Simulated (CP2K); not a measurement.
# GeO (SMILES [O]=[Ge]) at HF/3-21G

What is the vertical ionisation energy of GeO at HF/3-21G? 

Program for the calculation: CP2K 2026.2.

11 further runs of the same task are left out: 11 that didn't finish.

## 1. The system as given

The species is GeO (2 atoms), meant as a singlet with charge 0. SMILES: `[O]=[Ge]`. The coordinates come from a PBE0-D4/def2-TZVP relaxation.

Bond lengths: O1–Ge2 1.623 Å.

## 2. The energy at HF/3-21G

job.inp

```
&GLOBAL
  PROJECT_NAME job
  RUN_TYPE ENERGY
  PRINT_LEVEL MEDIUM
&END GLOBAL
&FORCE_EVAL
  METHOD Quickstep
  &DFT
    BASIS_SET_FILE_NAME ./3_21g.basis
    POTENTIAL_FILE_NAME POTENTIAL
    &QS
      METHOD GAPW
      EPS_DEFAULT 1.0E-10
    &END QS
    ! plane-wave cutoff in Ry
    &MGRID
      CUTOFF 280
      REL_CUTOFF 50
      NGRIDS 4
    &END MGRID
    &POISSON
      PERIODIC NONE
      POISSON_SOLVER MULTIPOLE
    &END POISSON
    &SCF
      SCF_GUESS ATOMIC
      EPS_SCF 1.0E-06
      MAX_SCF 40
      &OT
        MINIMIZER DIIS
        PRECONDITIONER FULL_ALL
      &END OT
      &OUTER_SCF
        EPS_SCF 1.0E-06
        MAX_SCF 10
      &END OUTER_SCF
    &END SCF
    &XC
      &XC_FUNCTIONAL NONE
      &END XC_FUNCTIONAL
      ! exact exchange
      &HF
        FRACTION 1
        &SCREENING
          EPS_SCHWARZ 1.0E-10
        &END SCREENING
        &MEMORY
          MAX_MEMORY 1050
        &END MEMORY
      &END HF
    &END XC
    ! extra output
    &PRINT
      &MOMENTS
        PERIODIC F
        REFERENCE COM
        MAX_MOMENT 1
      &END MOMENTS
      &MO_CUBES
        NLUMO 5
        NHOMO -1
        WRITE_CUBE F
      &END MO_CUBES
      &LOWDIN ON
      &END LOWDIN
      &HIRSHFELD OFF
      &END HIRSHFELD
      &MO_MOLDEN ON
        NDIGITS 8
        NLUMO 5
      &END MO_MOLDEN
    &END PRINT
  &END DFT
  &SUBSYS
    &CELL
      ABC 7 7 8.6
      PERIODIC NONE
    &END CELL
    &COORD
      O      3.500000     3.500000     3.488715
      Ge     3.500000     3.500000     5.111285
    &END COORD
    &KIND O
      BASIS_SET 3-21G
      POTENTIAL ALL
      LEBEDEV_GRID 194
      RADIAL_GRID 100
    &END KIND
    &KIND Ge
      BASIS_SET 3-21G
      POTENTIAL ALL
      LEBEDEV_GRID 194
      RADIAL_GRID 100
    &END KIND
  &END SUBSYS
&END FORCE_EVAL
```

Command:

```sh
$ OMP_NUM_THREADS=1 cp2k.psmp -i job.inp -o job.out
```

Log:

```text
CP2K| version string:                                       CP2K version 2026.2
[...]
 GLOBAL| Method name                                                        CP2K
[...]
 GLOBAL| Run type                                                         ENERGY
[...]
 DFT| Spin restricted Kohn-Sham (RKS) calculation                            RKS
 DFT| Multiplicity                                                             1
[...]
 DFT| Charge                                                                   0
[...]
 QS| Method:                                                                GAPW
[...]
 QS| Density cutoff [a.u.]:                                                140.0
[...]
 QS| Relative density cutoff [a.u.]:                                        25.0
[...]
                             - Atoms:                                          2
[...]
                             - Spherical basis functions:                     31
[...]
 Number of electrons:                                                         40
[...]
     1 OT DIIS     0.15E+00    0.8     0.73077228     -2093.9049415984 -2.09E+03
[...]
    18 OT DIIS     0.15E+00    0.1     0.00000087     -2139.7888824545  1.39E-09
  *** SCF run converged in    18 steps ***
[...]
  Overlap energy of the core charge distribution:               0.00002046558543
  Self energy of the core charge distribution:               -607.84542907314869
  Core Hamiltonian energy:                                  -1699.57458718781413
  Hartree energy:                                              62.55165281062334
  Exchange-correlation energy:                                  0.00000000000000
  Hartree-Fock Exchange energy:                               -85.62690598877028
[...]
                     Mulliken Population Analysis
 #  Atom  Element  Kind  Atomic population                           Net charge
       1     O        1          8.729571                             -0.729571
       2     Ge       2         31.270429                              0.729571
 # Total charge                             40.000000                  0.000000
[...]
  Dipole moment [Debye]
    X=  0.2023838E-04 Y= -0.7447475E-06 Z=  0.3293169E+01  Total=      3.2931693
[...]
 HOMO - LUMO gap [eV] :   12.440310
 ENERGY| Total FORCE_EVAL ( QS ) energy [hartree]          -2139.788882454510258
[...]
```

Wall time 8.7 s (1 thread of Arm Neoverse V1, shared host); peak memory 0.3 GiB.

## 3. The doublet cation

gas.inp

```
&GLOBAL
   PROJECT gas
   RUN_TYPE ENERGY
   PRINT_LEVEL MEDIUM
&END
&FORCE_EVAL
   METHOD QUICKSTEP
   &DFT
      BASIS_SET_FILE_NAME ./3_21g.basis
      POTENTIAL_FILE_NAME POTENTIAL
      CHARGE 1
      MULTIPLICITY 2
      UKS T
      &QS
         METHOD GAPW
         EPS_DEFAULT 1.0E-10
      &END
      &MGRID
         CUTOFF 280
         REL_CUTOFF 50
         NGRIDS 4
      &END
      &POISSON
         PERIODIC NONE
         POISSON_SOLVER MULTIPOLE
      &END
      &SCF
         SCF_GUESS ATOMIC
         EPS_SCF 1.0E-07
         MAX_SCF 80
         ADDED_MOS 3
         &DIAGONALIZATION
            ALGORITHM STANDARD
         &END
         &MIXING
            METHOD DIRECT_P_MIXING
            ALPHA 0.4
         &END
      &END
      &XC
         &XC_FUNCTIONAL NONE
         &END
         &HF
            FRACTION 1
            &SCREENING
               EPS_SCHWARZ 1.0E-10
               SCREEN_ON_INITIAL_P F
            &END
            &INTERACTION_POTENTIAL
               POTENTIAL_TYPE COULOMB
            &END
            &MEMORY
               MAX_MEMORY 1050
            &END
         &END
      &END
      &PRINT
         &MOMENTS
            PERIODIC F
            REFERENCE COM
            MAX_MOMENT 1
         &END
         &MO ON
            ENERGIES T
            OCCUPATION_NUMBERS T
            NDIGITS 6
            &EACH
               QS_SCF 0
            &END
            ADD_LAST NUMERIC
         &END
         &LOWDIN ON
         &END
         &HIRSHFELD OFF
         &END
         &MO_MOLDEN ON
            NDIGITS 8
         &END
      &END
   &END
   &SUBSYS
      &CELL
         ABC [angstrom] 7 7 8.6
         PERIODIC NONE
      &END
      &COORD
         SCALED T
         O    0.50000000   0.50000000   0.40566453
         Ge   0.50000000   0.50000000   0.59433547
      &END
      &KIND O
         BASIS_SET 3-21G
         POTENTIAL ALL
         LEBEDEV_GRID 194
         RADIAL_GRID 100
      &END
      &KIND Ge
         BASIS_SET 3-21G
         POTENTIAL ALL
         LEBEDEV_GRID 194
         RADIAL_GRID 100
      &END
   &END
&END
```

Command:

```sh
$ OMP_NUM_THREADS=1 cp2k.psmp gas.inp > gas.out
```

Log:

```text
CP2K| version string:                                       CP2K version 2026.2
[...]
 GLOBAL| Method name                                                        CP2K
[...]
 GLOBAL| Run type                                                         ENERGY
[...]
 DFT| Spin unrestricted (spin-polarized) Kohn-Sham calculation               UKS
 DFT| Multiplicity                                                             2
[...]
 DFT| Charge                                                                   1
[...]
 QS| Method:                                                                GAPW
[...]
 QS| Density cutoff [a.u.]:                                                140.0
[...]
 QS| Relative density cutoff [a.u.]:                                        25.0
[...]
                             - Atoms:                                          2
[...]
                             - Spherical basis functions:                     31
[...]
 Number of electrons:                                                         20
[...]
     1 P_Mix/Diag. 0.40E+00    0.8     0.21625330     -2106.7566244050 -2.11E+03
[...]
    25 DIIS/Diag.  0.11E-06    0.2     0.00000004     -2139.4583870078 -1.36E-12
  *** SCF run converged in    25 steps ***
[...]
  Overlap energy of the core charge distribution:               0.00002046555515
  Self energy of the core charge distribution:               -607.84542907314869
  Core Hamiltonian energy:                                  -1699.66922632221986
  Hartree energy:                                              62.91509754329907
  Exchange-correlation energy:                                  0.00000000000000
  Hartree-Fock Exchange energy:                               -85.39800463679433
[...]
  Ideal and single determinant S**2 :                    0.750000       0.783997
[...]
                     Mulliken Population Analysis
 #  Atom  Element  Kind  Atomic population (alpha,beta) Net charge  Spin moment
       1     O        1         4.688967     3.766260    -0.455227     0.922707
       2     Ge       2        15.311033    15.233740     1.455227     0.077293
 # Total charge and spin       20.000000    19.000000     1.000000     1.000000
[...]
  Dipole moment [Debye]
    X=  0.1920951E-08 Y=  0.1920784E-08 Z=  0.2576108E+01  Total=      2.5761085
 ENERGY| Total FORCE_EVAL ( QS ) energy [hartree]          -2139.458387007805868
[...]
```

Wall time 5.4 s (1 thread of Arm Neoverse V1, shared host); peak memory 0.31 GiB.

## 4. What came out

At HF/3-21G:

```
                                          quantity           value
                         singlet GeO: total energy  -2139.78888 Eh
                        singlet GeO: dipole moment          3.29 D
                          singlet GeO: HOMO energy       -10.91 eV
                          singlet GeO: LUMO energy         1.53 eV
                        singlet GeO: HOMO–LUMO gap        12.44 eV
                      doublet cation: total energy  -2139.45839 Eh
doublet cation: HOMO energy (highest over α and β)       -20.36 eV
 doublet cation: LUMO energy (lowest over α and β)        -6.96 eV
                              doublet cation: ⟨S²⟩           0.784
vertical ionisation energy (to the doublet cation)        8.993 eV
```

The vertical ionisation energy comes to 8.99 eV (207 kcal/mol). −ε(HOMO) before ionisation, 10.91 eV, is 1.91 eV above this ionisation energy.
